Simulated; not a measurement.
**Be3ZnO: one candidate of a structure search**

The task: take a trial cell of Be3ZnO to zero force and stress.

Computed with an electronic-structure code (DFT PBE, scalar-relativistic, plane waves, PAW, unless a step's input says otherwise).

1 further run of the same task is left out (it didn't finish).

**1. Starting point**

Symmetry: Pm-3m, No. 221, cubic system. Conventional cell: a = 3.521 Å, b = 3.521 Å, c = 3.521 Å, α = 90.00°, β = 90.00°, γ = 90.00°. Be (site symmetry 4/mmm) has 2 Zn at 1.76 Å and 8 Be at 2.49 Å and 4 O at 2.49 Å in its first shell of neighbours. Zn (site symmetry m-3m) is surrounded by 6 Be at 1.76 Å. O (site symmetry m-3m) is surrounded by 12 Be at 2.49 Å.

As a file:

```xyz
5
Lattice="3.5214 0.0000 0.0000 0.0000 3.5214 0.0000 0.0000 0.0000 3.5214" Properties=species:S:1:pos:R:3 pbc="T T T"
Be    1.7607    0.0000    0.0000
Be    0.0000    1.7607    0.0000
Be    0.0000    0.0000    1.7607
Zn    0.0000    0.0000    0.0000
O     1.7607    1.7607    1.7607
```

Recipe of the guess: species swapped into a database cell of Gd3TlC (Pm-3m, No. 221), with Be on the Gd sites, O on the Tl sites and Zn on the C sites. Its size is a rough estimate.

**2. Probe: one point on a coarse mesh**

input.yaml

```yaml
crystal:
  lattice:
    - [3.52138128, 0.0, 0.0]
    - [0.0, 3.52138128, 0.0]
    - [0.0, 0.0, 3.52138128]
  atoms:
    - { symbol: Be, position: [0.5, 0.0, 0.0] }
    - { symbol: Be, position: [0.0, 0.5, 0.0] }
    - { symbol: Be, position: [0.0, 0.0, 0.5] }
    - { symbol: Zn, position: [0.0, 0.0, 0.0] }
    - { symbol: O, position: [0.5, 0.5, 0.5] }
basis:
  ecutwfc: 420
kpoints:
  mp_grid: { grid: [6, 6, 6] }
hamiltonian:
  xc: pbe
scf:
  occupations: { method: gaussian, width: 0.1 }
  lower_state_search: "off"
output:
  forces: true
  stress: true
  eigenvalues: true
```

Run with:

```
$ dft run input.yaml --threads 1 --pin off --max-ram 2560MiB --backend cpu --events-out ev --progress --plain --runs-dir out
```

The program printed (excerpt; [...] marks lines left out):

```text
[...]
SCF converged after 7 iterations
Free energy (F): -4152.534563 eV
[...]
E sigma→0 (E₀):  -4152.525085 eV
Entropy (-TS):   -0.018958 eV (-3.792 meV/atom)
Fermi energy:    8.877548 eV
[...]
--- Forces (eV/Å), atoms counted from 1 ---
  atom   1  Be    -0.00000000    -0.00000000    -0.00000000
  atom   2  Be     0.00000000     0.00000000    -0.00000000
  atom   3  Be     0.00000000    -0.00000000    -0.00000000
  atom   4  Zn    -0.00000000     0.00000000     0.00000000
  atom   5  O      0.00000000     0.00000000     0.00000000
[...]
--- Stress (GPa, compression-positive) ---
       72.772159       0.000000       0.000000
        0.000000      72.772159       0.000000
        0.000000       0.000000      72.772159
  P = ⅓ Tr σ = 72.7722 GPa (727.722 kbar)
--- Band table (eV; the first three rows and the last of 20) ---
  k-point 0: bands = ["-9.1160", "-1.2234", "-1.2234", "-0.7285", "-0.7285", "-0.7285", "0.4153", "4.5223", "4.5223", "4.5223", "9.0973", "9.0973", "9.0973", "13.4061", "13.4061", "16.7941", "16.7941"]
[...]
```

It took 1.3 s on 1 thread of Intel Xeon at 2.70GHz, shared host; peak memory 0.32 GiB.

From the probe: pressure 72.8 GPa, largest force 0.00 eV/Å, gap on this mesh none (metal). A guess like this is first relaxed loosely on the coarse mesh.

**3. Spin check on a coarse mesh**

Edit input.yaml of step 2 so:

```diff
@@ -10,3 +10,3 @@
     - { symbol: Zn, position: [0.0, 0.0, 0.0] }
-    - { symbol: O, position: [0.5, 0.5, 0.5] }
+    - { symbol: O, position: [0.5, 0.5, 0.5], spin: 1.0 }
 basis:
@@ -24 +24,4 @@
   eigenvalues: true
+  populations: true
+magnetization:
+  spin_polarized: true
```

Run with:

```
$ dft run input.yaml --threads 1 --pin off --max-ram 2560MiB --backend cpu --events-out ev --progress --plain --runs-dir out
```

The program printed (excerpt; [...] marks lines left out):

```text
[...]
SCF converged after 28 iterations
Magnetization: -0.0004 μB (11.9998 up, 12.0002 down)
Absolute magnetization: 0.0004 μB (∫|ρ↑−ρ↓|, with the PAW one-centre terms)
Spin contamination: 0.0000 ħ² per cell (⟨S²⟩ above its minimum at these occupations)
Per-site moments (μB) at R_I (Å): [(-2.1683804163627953e-5, 0.726284889), (-2.1683804163606902e-5, 0.726284889), (-2.1683804163809987e-5, 0.726284889), (-1.142847977651595e-5, 0.726284889), (-0.0001401461728610047, 1.027121940170438)]
Free energy (F): -4152.534563 eV
[...]
E sigma→0 (E₀):  -4152.525085 eV
Entropy (-TS):   -0.018958 eV (-3.792 meV/atom)
Fermi energy:    8.877531 eV
[...]
--- Forces (eV/Å), atoms counted from 1 ---
  atom   1  Be     0.00000000    -0.00000000    -0.00000000
  atom   2  Be     0.00000000     0.00000000     0.00000000
  atom   3  Be     0.00000000     0.00000000     0.00000000
  atom   4  Zn     0.00000000    -0.00000000     0.00000000
  atom   5  O      0.00000000    -0.00000000     0.00000000
[...]
--- Stress (GPa, compression-positive) ---
       72.772384       0.000000       0.000000
        0.000000      72.772384       0.000000
        0.000000       0.000000      72.772384
  P = ⅓ Tr σ = 72.7724 GPa (727.724 kbar)
--- Band table (eV; the first three rows and the last of 40) ---
  k-point 0 ↑: bands = ["-9.1160", "-1.2234", "-1.2234", "-0.7285", "-0.7285", "-0.7285", "0.4153", "4.5224", "4.5224", "4.5224", "9.0973", "9.0973", "9.0973", "13.4061", "13.4061", "16.7942", "16.7942", "16.7942"]
[...]
--- Löwdin populations: 5 sites ---
  site symbol       q [e]    m [muB]
     0     Be      1.1993    -0.0000
     1     Be      1.1993    -0.0000
     2     Be      1.1993    -0.0000
     3     Zn     11.5150    -0.0000
     4      O      6.9229    -0.0001
  spilling = 0.081843 (of n_electrons = 24.000000)
```

Run time: 7.3 s. Hardware: 1 thread of Intel Xeon at 2.70GHz, shared host; peak memory 0.34 GiB.

By site:

```
atom  Löwdin electrons
 Be1              1.20
 Be2              1.20
 Be3              1.20
 Zn4             11.51
  O5              6.92
```

The Löwdin counts miss 1.96 of the 24 electrons, which the atomic orbitals do not span, so they are no charges.

The same cell is solved with trial moments on O. The largest site moment that stays is 0.00 μB and the cell's total 0.00 μB. The workflow keeps spin only above 0.25 μB on a site, so the next run goes without spin.

**4. Coarse relaxation**

Edit input.yaml of step 3 so:

```diff
@@ -10,3 +10,3 @@
     - { symbol: Zn, position: [0.0, 0.0, 0.0] }
-    - { symbol: O, position: [0.5, 0.5, 0.5], spin: 1.0 }
+    - { symbol: O, position: [0.5, 0.5, 0.5] }
 basis:
@@ -24,4 +24,6 @@
   eigenvalues: true
-  populations: true
-magnetization:
-  spin_polarized: true
+relax:
+  adjacent_minimum: "off"
+  f_tol: 0.04
+  max_steps: 70
+  cell: { stress_tol: 0.4 }
```

Run with:

```
$ dft run input.yaml --threads 1 --pin off --max-ram 2560MiB --backend cpu --events-out ev --progress --plain --runs-dir out
```

The program printed:

```text
Warning: RAYON_NUM_THREADS=1 ignored (pool sized by the plan → 1); use --threads N
Engine: dft, x86_64-unknown-linux-gnu
Pseudopotentials: kind: paw
Pseudopotential: Be, paw, valence charge 2, recommended cutoff 420 eV (normal), Be.paw
Pseudopotential: Zn, paw, valence charge 12, recommended cutoff 420 eV (normal), Zn.paw
Pseudopotential: O, paw, valence charge 6, recommended cutoff 420 eV (normal), O.paw
Functional definition: PBE
  parameter kappa = 0.804
  parameter beta = 0.06672455060314922
  exchange = pbe_x(kappa = kappa, mu = beta*pi^2/3)
  correlation = pbe_c(beta = beta)
Crystal: 5 atoms, lattice volume = 43.666 Å³
Basis set: ecut = 420 eV, 847 PW (Γ), exchange–correlation on 48×48×48 points (8 copies of the dense FFT grid, shifted against one another)
Bands: 17, of which v1, the nominal top of the filled ones, is band 12 counted from 1 (11 counted from 0)
Symmetry: 48 space group operations
Space group: Pm-3m (ITA 221), of the structure as read, at distance tolerance 3.5e-5 Å
k-points: 20 of 216
Non-local potential: Be, projectors of the file, l = 0: 2, l = 1: 2, l = 2: 1
Non-local potential: Zn, projectors of the file, l = 0: 2, l = 1: 2, l = 2: 3, l = 3: 1
Non-local potential: O, projectors of the file, l = 0: 2, l = 1: 2, l = 2: 1
PAW form: soft (Blöchl's): semilocal exchange-correlation on the pseudo side does not see the compensation charge
PAW one-centre angular grid: Be, 110 points (default); XC on 64 Gauss nodes
PAW one-centre angular grid: Zn, 590 points (default); XC on 64 Gauss nodes
PAW one-centre angular grid: O, 110 points (default); XC on 64 Gauss nodes
Initial density: superposition of atomic densities (neutral atoms: chi_scale 0, normalization atom), corrected by the library's trained network
Initial wavefunctions: pseudopotential atomic-orbital guess
Functional: x = pbe(κ = 0.804, μ = 0.2195149727645171), c = pbe(β = 0.06672455060314922)
SCF iter   1: F=—  HF=-4152.559335 eV  |F-HF|=—  |Δ(HF+E_count)|=         —  Δρ=1.32e-2  dr2=7.96e-2  ethr=1.77e-3  ⟨swp⟩=5.7  Hψ=1928  notcnv=0
preconditioner: auto → none  [metal: Δε(μ)=0.046 eV  Ē_g=11.983 eV  σ=0.100 eV  W_gap=0.25  n_scr=6 (ndim 8)  ℏωp=27.5 eV  f_vac=0.000  D(μ)=3.56/eV (n_scr^D=32)  sad-step TF]
SCF iter   2: F=—  HF=-4152.540637 eV  |F-HF|=—  |Δ(HF+E_count)|=   1.87e-2  Δρ=6.78e-3  dr2=2.20e-2  ethr=3.32e-4  ⟨swp⟩=2.0  Hψ=566  notcnv=0  defer=6
SCF iter   3: F=—  HF=-4152.535746 eV  |F-HF|=—  |Δ(HF+E_count)|=   4.89e-3  Δρ=3.29e-3  dr2=3.21e-3  ethr=9.16e-5  ⟨swp⟩=2.7  Hψ=627  notcnv=0  defer=6
SCF iter   4: F=—  HF=-4152.534182 eV  |F-HF|=—  |Δ(HF+E_count)|=   1.56e-3  Δρ=6.47e-4  dr2=6.59e-5  ethr=1.34e-5  ⟨swp⟩=2.2  Hψ=531  notcnv=0  defer=6
SCF iter   5: F=—  HF=-4152.534240 eV  |F-HF|=—  |Δ(HF+E_count)|=   5.83e-5  Δρ=1.35e-4  dr2=1.59e-5  ethr=2.75e-7  ⟨swp⟩=2.5  Hψ=536  notcnv=0  defer=6
SCF iter   6: F=—  HF=-4152.534563 eV  |F-HF|=—  |Δ(HF+E_count)|=   3.23e-4  Δρ=2.98e-5  dr2=4.82e-7  ethr=6.62e-8  ⟨swp⟩=1.9  Hψ=380  notcnv=0  defer=6
SCF iter   7: F=-4152.534563 eV  HF=-4152.534563 eV  |F-HF|=9.15e-10  |Δ(HF+E_count)|=   7.94e-8  Δρ=4.94e-6  dr2=8.22e-9  ethr=4.17e-10  ⟨swp⟩=5.8  Hψ=1419  notcnv=0
SCF 1 converged in 7 iterations: F = -4152.534563 eV  dr2 = 8.22e-9
relax step   1: F+E_penalty+E_count = -4152.53456340 eV  Δ(F+E_penalty+E_count) = +0.000e0 eV  max|allowed force component| = 2.591e-29 eV/Å  Δτ_max = 0.0000 Å  P = +72.772 GPa  Ω = 43.666 Å³  (7 SCF iters, dr2 threshold 1.00e-7 eV, accepted)
Crystal: 5 atoms, lattice volume = 50.368 Å³
Basis set: ecut = 420 eV, 1021 PW (Γ), exchange–correlation on 48×48×48 points (8 copies of the dense FFT grid, shifted against one another)
Initial density: handed on by an earlier stage of this run
Initial wavefunctions: those handed on with the density
SCF iter   1: F=—  HF=-4155.081065 eV  |F-HF|=—  |Δ(HF+E_count)|=         —  Δρ=5.19e-2  dr2=2.14e0  ethr=3.10e-3  ⟨swp⟩=6.2  Hψ=2011  notcnv=0
preconditioner: auto → Kerker (q_TF=auto, 2.411 Å⁻¹)  [metal: Δε(μ)=0.075 eV  Ē_g=11.398 eV  σ=0.100 eV  W_gap=0.38  n_scr=18 (ndim 8)  ℏωp=25.6 eV  f_vac=0.000  D(μ)=6.40/eV (n_scr^D=80)]
SCF iter   2: F=—  HF=-4154.841760 eV  |F-HF|=—  |Δ(HF+E_count)|=   2.39e-1  Δρ=2.19e-2  dr2=4.84e-1  ethr=3.10e-3  ⟨swp⟩=1.8  Hψ=542  notcnv=0  defer=1
SCF iter   3: F=—  HF=-4154.766914 eV  |F-HF|=—  |Δ(HF+E_count)|=   7.48e-2  Δρ=3.81e-3  dr2=8.21e-3  ethr=2.02e-3  ⟨swp⟩=2.0  Hψ=413  notcnv=0  defer=2
SCF iter   4: F=—  HF=-4154.767531 eV  |F-HF|=—  |Δ(HF+E_count)|=   6.17e-4  Δρ=4.73e-3  dr2=6.98e-3  ethr=3.42e-5  ⟨swp⟩=2.0  Hψ=813  notcnv=0  defer=1
SCF iter   5: F=—  HF=-4154.764435 eV  |F-HF|=—  |Δ(HF+E_count)|=   3.10e-3  Δρ=7.47e-4  dr2=2.33e-4  ethr=2.91e-5  ⟨swp⟩=2.2  Hψ=627  notcnv=0  defer=1
SCF iter   6: F=—  HF=-4154.765423 eV  |F-HF|=—  |Δ(HF+E_count)|=   9.88e-4  Δρ=2.75e-4  dr2=2.98e-5  ethr=9.73e-7  ⟨swp⟩=2.1  Hψ=561  notcnv=0  defer=1
SCF iter   7: F=—  HF=-4154.765428 eV  |F-HF|=—  |Δ(HF+E_count)|=   4.40e-6  Δρ=5.63e-5  dr2=1.41e-6  ethr=1.24e-7  ⟨swp⟩=2.7  Hψ=556  notcnv=0  defer=1
SCF iter   8: F=-4154.765428 eV  HF=-4154.765428 eV  |F-HF|=5.05e-8  |Δ(HF+E_count)|=   5.75e-7  Δρ=1.18e-5  dr2=8.38e-8  ethr=2.08e-9  ⟨swp⟩=6.9  Hψ=1855  notcnv=0
SCF 2 converged in 8 iterations: F = -4154.765428 eV  dr2 = 8.38e-8
relax step   2: F+E_penalty+E_count = -4154.76542821 eV  Δ(F+E_penalty+E_count) = -2.231e0 eV  max|allowed force component| = 1.196e-29 eV/Å  Δτ_max = 0.0000 Å  P = +37.638 GPa  Ω = 50.368 Å³  energy of the carried Pulay correction = -1.286e-2 eV  (8 SCF iters, dr2 threshold 5.00e-7 eV, accepted)
Crystal: 5 atoms, lattice volume = 57.724 Å³
Basis set: ecut = 420 eV, 1141 PW (Γ), exchange–correlation on 48×48×48 points (8 copies of the dense FFT grid, shifted against one another)
SCF iter   1: F=—  HF=-4156.220025 eV  |F-HF|=—  |Δ(HF+E_count)|=         —  Δρ=5.19e-2  dr2=2.53e0  ethr=3.10e-3  ⟨swp⟩=6.0  Hψ=1974  notcnv=0
preconditioner: auto → Kerker (q_TF=auto, 2.357 Å⁻¹)  [metal: Δε(μ)=0.024 eV  Ē_g=10.589 eV  σ=0.100 eV  W_gap=0.14  n_scr=18 (ndim 8)  ℏωp=23.9 eV  f_vac=0.000  D(μ)=6.47/eV (n_scr^D=80)]
SCF iter   2: F=—  HF=-4155.973676 eV  |F-HF|=—  |Δ(HF+E_count)|=   2.46e-1  Δρ=2.05e-2  dr2=4.99e-1  ethr=3.10e-3  ⟨swp⟩=1.6  Hψ=525  notcnv=0
SCF iter   3: F=—  HF=-4155.910900 eV  |F-HF|=—  |Δ(HF+E_count)|=   6.28e-2  Δρ=3.81e-3  dr2=6.52e-3  ethr=2.08e-3  ⟨swp⟩=2.0  Hψ=387  notcnv=0
SCF iter   4: F=—  HF=-4155.910124 eV  |F-HF|=—  |Δ(HF+E_count)|=   7.76e-4  Δρ=3.43e-3  dr2=4.74e-3  ethr=2.72e-5  ⟨swp⟩=2.2  Hψ=799  notcnv=0  defer=1
SCF iter   5: F=—  HF=-4155.908554 eV  |F-HF|=—  |Δ(HF+E_count)|=   1.57e-3  Δρ=7.53e-4  dr2=2.58e-4  ethr=1.98e-5  ⟨swp⟩=3.0  Hψ=679  notcnv=0  defer=1
SCF iter   6: F=—  HF=-4155.909713 eV  |F-HF|=—  |Δ(HF+E_count)|=   1.16e-3  Δρ=2.45e-4  dr2=2.86e-5  ethr=1.07e-6  ⟨swp⟩=3.0  Hψ=678  notcnv=0  defer=1
SCF iter   7: F=—  HF=-4155.909721 eV  |F-HF|=—  |Δ(HF+E_count)|=   7.68e-6  Δρ=4.21e-5  dr2=1.13e-6  ethr=1.19e-7  ⟨swp⟩=2.6  Hψ=593  notcnv=0  defer=1
SCF iter   8: F=-4155.909722 eV  HF=-4155.909722 eV  |F-HF|=2.77e-9  |Δ(HF+E_count)|=   6.48e-7  Δρ=8.97e-6  dr2=5.03e-8  ethr=2.08e-9  ⟨swp⟩=6.7  Hψ=1810  notcnv=0
SCF 3 converged in 8 iterations: F = -4155.909722 eV  dr2 = 5.03e-8
relax step   3: F+E_penalty+E_count = -4155.90972173 eV  Δ(F+E_penalty+E_count) = -1.144e0 eV  max|allowed force component| = 1.229e-30 eV/Å  Δτ_max = 0.0000 Å  P = +14.612 GPa  Ω = 57.724 Å³  energy of the carried Pulay correction = -2.503e-2 eV  (8 SCF iters, dr2 threshold 5.00e-7 eV, accepted)
[... 12 lines left out ...]
relax step   4: F+E_penalty+E_count = -4156.20453369 eV  Δ(F+E_penalty+E_count) = -2.948e-1 eV  max|allowed force component| = 4.674e-30 eV/Å  Δτ_max = 0.0000 Å  P = -0.901 GPa  Ω = 65.416 Å³  energy of the carried Pulay correction = -3.604e-2 eV  (8 SCF iters, dr2 threshold 5.00e-7 eV, accepted)
[... 12 lines left out ...]
relax step   5: F+E_penalty+E_count = -4156.20669421 eV  Δ(F+E_penalty+E_count) = -2.161e-3 eV  max|allowed force component| = 2.092e-30 eV/Å  Δτ_max = 0.0000 Å  P = -0.046 GPa  Ω = 64.914 Å³  energy of the carried Pulay correction = -3.537e-2 eV  (6 SCF iters, dr2 threshold 5.00e-7 eV, accepted)
[... 13 lines left out ...]
relax step   6: F+E_penalty+E_count = -4156.49710668 eV  Δ(F+E_penalty+E_count) = -2.904e-1 eV  max|allowed force component| = 1.304e-30 eV/Å  Δτ_max = 0.0000 Å  P = +5.082 GPa  Ω = 64.914 Å³  stress off target by 5.08e0 GPa  SCF on the basis re-selected at this cell (its energy is not comparable with the rows above)  (8 SCF iters)
[... 13 lines left out ...]
relax step   7: F+E_penalty+E_count = -4156.55370693 eV  Δ(F+E_penalty+E_count) = -5.660e-2 eV  max|allowed force component| = 5.100e-30 eV/Å  Δτ_max = 0.0000 Å  P = +1.631 GPa  Ω = 67.921 Å³  energy of the carried Pulay correction = -5.256e-3 eV  (7 SCF iters, dr2 threshold 5.00e-7 eV, accepted)
[... 11 lines left out ...]
relax step   8: F+E_penalty+E_count = -4156.55816164 eV  Δ(F+E_penalty+E_count) = -4.455e-3 eV  max|allowed force component| = 1.693e-30 eV/Å  Δτ_max = 0.0000 Å  P = -0.031 GPa  Ω = 69.637 Å³  energy of the carried Pulay correction = -9.188e-3 eV  (7 SCF iters, dr2 threshold 5.00e-7 eV, accepted)
Basis set: ecut = 420 eV, 1357 PW (Γ), exchange–correlation on 60×60×60 points (8 copies of the dense FFT grid, shifted against one another)
iter 1 solved again at ethr=3.65e-6 eV; its pass at ethr=3.10e-3 eV (dr2=8.76e-4 eV) is discarded
SCF iter   1: F=—  HF=-4156.566400 eV  |F-HF|=—  |Δ(HF+E_count)|=         —  Δρ=6.72e-4  dr2=4.65e-5  ethr=3.65e-6  ⟨swp⟩=2.0  Hψ=2576  notcnv=0
preconditioner: auto → Kerker (q_TF=auto, 2.284 Å⁻¹)  [metal: Δε(μ)=0.039 eV  Ē_g=9.392 eV  σ=0.100 eV  W_gap=0.22  n_scr=18 (ndim 8)  ℏωp=21.8 eV  f_vac=0.000  D(μ)=4.80/eV (n_scr^D=56)]
SCF iter   2: F=—  HF=-4156.567446 eV  |F-HF|=—  |Δ(HF+E_count)|=   1.05e-3  Δρ=3.23e-4  dr2=5.27e-6  ethr=1.94e-7  ⟨swp⟩=2.4  Hψ=522  notcnv=0
SCF iter   3: F=—  HF=-4156.567890 eV  |F-HF|=—  |Δ(HF+E_count)|=   4.43e-4  Δρ=5.16e-5  dr2=3.93e-7  ethr=2.20e-8  ⟨swp⟩=2.0  Hψ=575  notcnv=0
SCF iter   4: F=—  HF=-4156.567898 eV  |F-HF|=—  |Δ(HF+E_count)|=   7.85e-6  Δρ=2.46e-5  dr2=1.87e-7  ethr=1.64e-9  ⟨swp⟩=2.6  Hψ=621  notcnv=0
SCF iter   5: F=—  HF=-4156.567898 eV  |F-HF|=—  |Δ(HF+E_count)|=   8.00e-7  Δρ=2.60e-6  dr2=4.85e-9  ethr=7.78e-10  ⟨swp⟩=2.0  Hψ=453  notcnv=0
SCF iter   6: F=-4156.567898 eV  HF=-4156.567898 eV  |F-HF|=3.33e-10  |Δ(HF+E_count)|=   4.57e-9  Δρ=7.01e-7  dr2=5.35e-10  ethr=1.33e-11  ⟨swp⟩=4.0  Hψ=1040  notcnv=0
SCF 9 converged in 6 iterations: F = -4156.567898 eV  dr2 = 5.35e-10
relax step   9: F+E_penalty+E_count = -4156.56789846 eV  Δ(F+E_penalty+E_count) = -9.737e-3 eV  max|allowed force component| = 1.678e-30 eV/Å  Δτ_max = 0.0000 Å  P = -0.010 GPa  Ω = 69.637 Å³  stress off target by 1.01e-2 GPa  SCF on the basis re-selected at this cell (its energy is not comparable with the rows above)  (6 SCF iters)
basis re-selected at this cell: Δ(F+E_penalty+E_count) = -9.737e-3 eV, ΔP = +0.021 GPa vs the last step (what re-selecting the basis moved, of the pressure what is left beyond the Pulay correction that the steps carried, after the strain that the cell walked since its last selection, with what the two solves' SCF thresholds leave and, on support functions, any second-order correction that the steps lacked; it is no measure of the basis error at this ecutwfc). The dense FFT grid was sized anew with the basis: this SCF ran on 30×30×30 points, the steps before it on 27×27×27, so part of this shift can come from that change (see relax.cell in the input reference). This SCF's stress stands 1.01e-2 GPa from its target on what of the cell is left free (relax.cell.stress_tol is 4.00e-1 GPa) and its largest allowed force component is 1.68e-30 eV/Å (relax.f_tol is 4.00e-2 eV/Å): within both
SCF converged after 6 iterations
Free energy (F): -4156.567898 eV
Harris-Foulkes:  -4156.567898 eV  (|F-HF|=3.33e-10)
Internal energy: -4156.543916 eV  (E = F + TS)
E sigma→0 (E₀):  -4156.555907 eV
Entropy (-TS):   -0.023983 eV (-4.797 meV/atom)
Fermi energy:    3.792037 eV
--- Per-component energies (eV) ---
  E_band       = -50.640609
  E_kinetic    = 348.663051
  E_local      = -2503.343253  (includes V_loc(G=0)·N_el)
  E_nonlocal   = 662.591243
  E_hartree    = 1026.457267
  E_xc         = -265.936618
  E_vxc        = -202.548197  (∫ρ·V_xc dr)
  E_paw        = -2147.510394  (= ΣΔE_a)
  E_vpaw       = -408.920269  (= ΣTr[D̂ρ^β])
  E_aug_tail   = 0.001772  (compensation charges beyond the density's cutoff)
  E_ewald      = -1277.466984
  E_smearing   = -0.023983  (= −TS)
  E_closure    = 0.000000  (closes the sum)
  Σ components = -4156.567898   (vs F -4156.567898, Δ=0.00e0)
--- Forces (eV/Å), atoms counted from 1 ---
  atom   1  Be    -0.00000000    -0.00000000     0.00000000
  atom   2  Be     0.00000000    -0.00000000    -0.00000000
  atom   3  Be     0.00000000     0.00000000     0.00000000
  atom   4  Zn     0.00000000    -0.00000000     0.00000000
  atom   5  O     -0.00000000     0.00000000     0.00000000
  max |Σ_I F_I| component: 2.13e-30 eV/Å
--- Stress (GPa, compression-positive) ---
       -0.010139      -0.000000      -0.000000
       -0.000000      -0.010139      -0.000000
       -0.000000      -0.000000      -0.010139
  P = ⅓ Tr σ = -0.0101 GPa (-0.101 kbar)
--- Band table (eV; the first three rows and the last of 20) ---
  k-point 0: bands = ["-12.1608", "-4.3151", "-4.3151", "-3.9525", "-3.9525", "-3.9525", "-3.3734", "1.5040", "1.5040", "1.5040", "4.0771", "4.0771", "4.0771", "6.8810", "6.8810", "9.8312", "10.2241"]
  k-point 1: bands = ["-12.1488", "-4.3223", "-4.3129", "-3.9668", "-3.9668", "-3.9519", "-3.3224", "1.2398", "1.6660", "1.6660", "3.5524", "3.9935", "3.9935", "7.0111", "7.5744", "9.7940", "9.7951"]
  k-point 2: bands = ["-12.1246", "-4.3387", "-4.3084", "-3.9949", "-3.9949", "-3.9507", "-3.2062", "0.7320", "2.0778", "2.0778", "2.8971", "3.7220", "3.7220", "7.4015", "8.5943", "8.9143", "9.0935"]
  k-point 19: bands = ["-12.0382", "-4.3409", "-4.3409", "-4.0903", "-4.0903", "-4.0903", "-1.7777", "1.4081", "1.4081", "1.4081", "2.0636", "2.0636", "2.0636", "6.7408", "6.7408", "6.7408", "12.5615"]
--- Relaxed structure (7 steps of the walk, 7 accepted, 2 SCFs on fresh bases) ---
  F+E_penalty+E_count = -4156.56789846 eV   max|allowed force component| = 1.678e-30 eV/Å   (the final SCF, on the basis selected at the relaxed cell)
  cell:  # Å, volume = 69.6374 Å³
    - [4.11415670009604, 2.8788640314538368e-33, 7.061743129419863e-34]
    - [4.393527685633382e-34, 4.11415670009604, 5.7777898331617076e-34]
    - [3.530871564709932e-33, 5.7777898331617076e-34, 4.11415670009604]
  atoms:
    - { symbol: Be, position: [0.5, -2.848565472748527e-37, -2.848565471840215e-37] }
    - { symbol: Be, position: [1.1394261885356286e-36, 0.5, -2.848565472052646e-37] }
    - { symbol: Be, position: [-1.7091392832204476e-36, -3.418278566146025e-36, 0.5] }
    - { symbol: Zn, position: [3.987991660099733e-36, -3.63743928194756e-47, 3.8343177022085336e-48] }
    - { symbol: O, position: [0.5, 0.5, 0.5] }
```

Run time: 13 s. Hardware: 1 thread of Intel Xeon at 2.70GHz, shared host; peak memory 0.38 GiB.

The steps of the relaxation:

| step | energy from step 1 (eV/cell) | largest force component (eV/Å) | pressure (GPa) | volume (Å³) |
| --- | --- | --- | --- | --- |
| 1 | 0.0000 | 0.0000 | 72.77 | 43.67 |
| 2 | -2.2309 | 0.0000 | 37.64 | 50.37 |
| 3 | -3.3752 | 0.0000 | 14.61 | 57.72 |
| 4 | -3.6700 | 0.0000 | -0.90 | 65.42 |
| 5 | -3.6721 | 0.0000 | -0.05 | 64.91 |
| 6 | -3.9625 | 0.0000 | 5.08 | 64.91 |
| 7 | -4.0191 | 0.0000 | 1.63 | 67.92 |
| 8 | -4.0236 | 0.0000 | -0.03 | 69.64 |
| 9 | -4.0333 | 0.0000 | -0.01 | 69.64 |

Step 1 is the start. Steps 6, 9 each repeat the geometry before them on a plane-wave basis chosen anew, so the energy can jump there without any move.

|  | before | after | change |
| --- | --- | --- | --- |
| a (Å) | 3.521 | 4.114 | +16.8 % |
| b (Å) | 3.521 | 4.114 | +16.8 % |
| c (Å) | 3.521 | 4.114 | +16.8 % |
| volume (Å³/atom) | 8.73 | 13.93 | +59.5 % |
| shortest distance (Å) | 1.761 | 2.057 | +16.8 % |
| space group (0.01 Å) | Pm-3m | Pm-3m | same |

Forces and stress were held to the start's 48 operations: a distortion of lower symmetry was not tested.

(Part 1 of 2 ends here.)
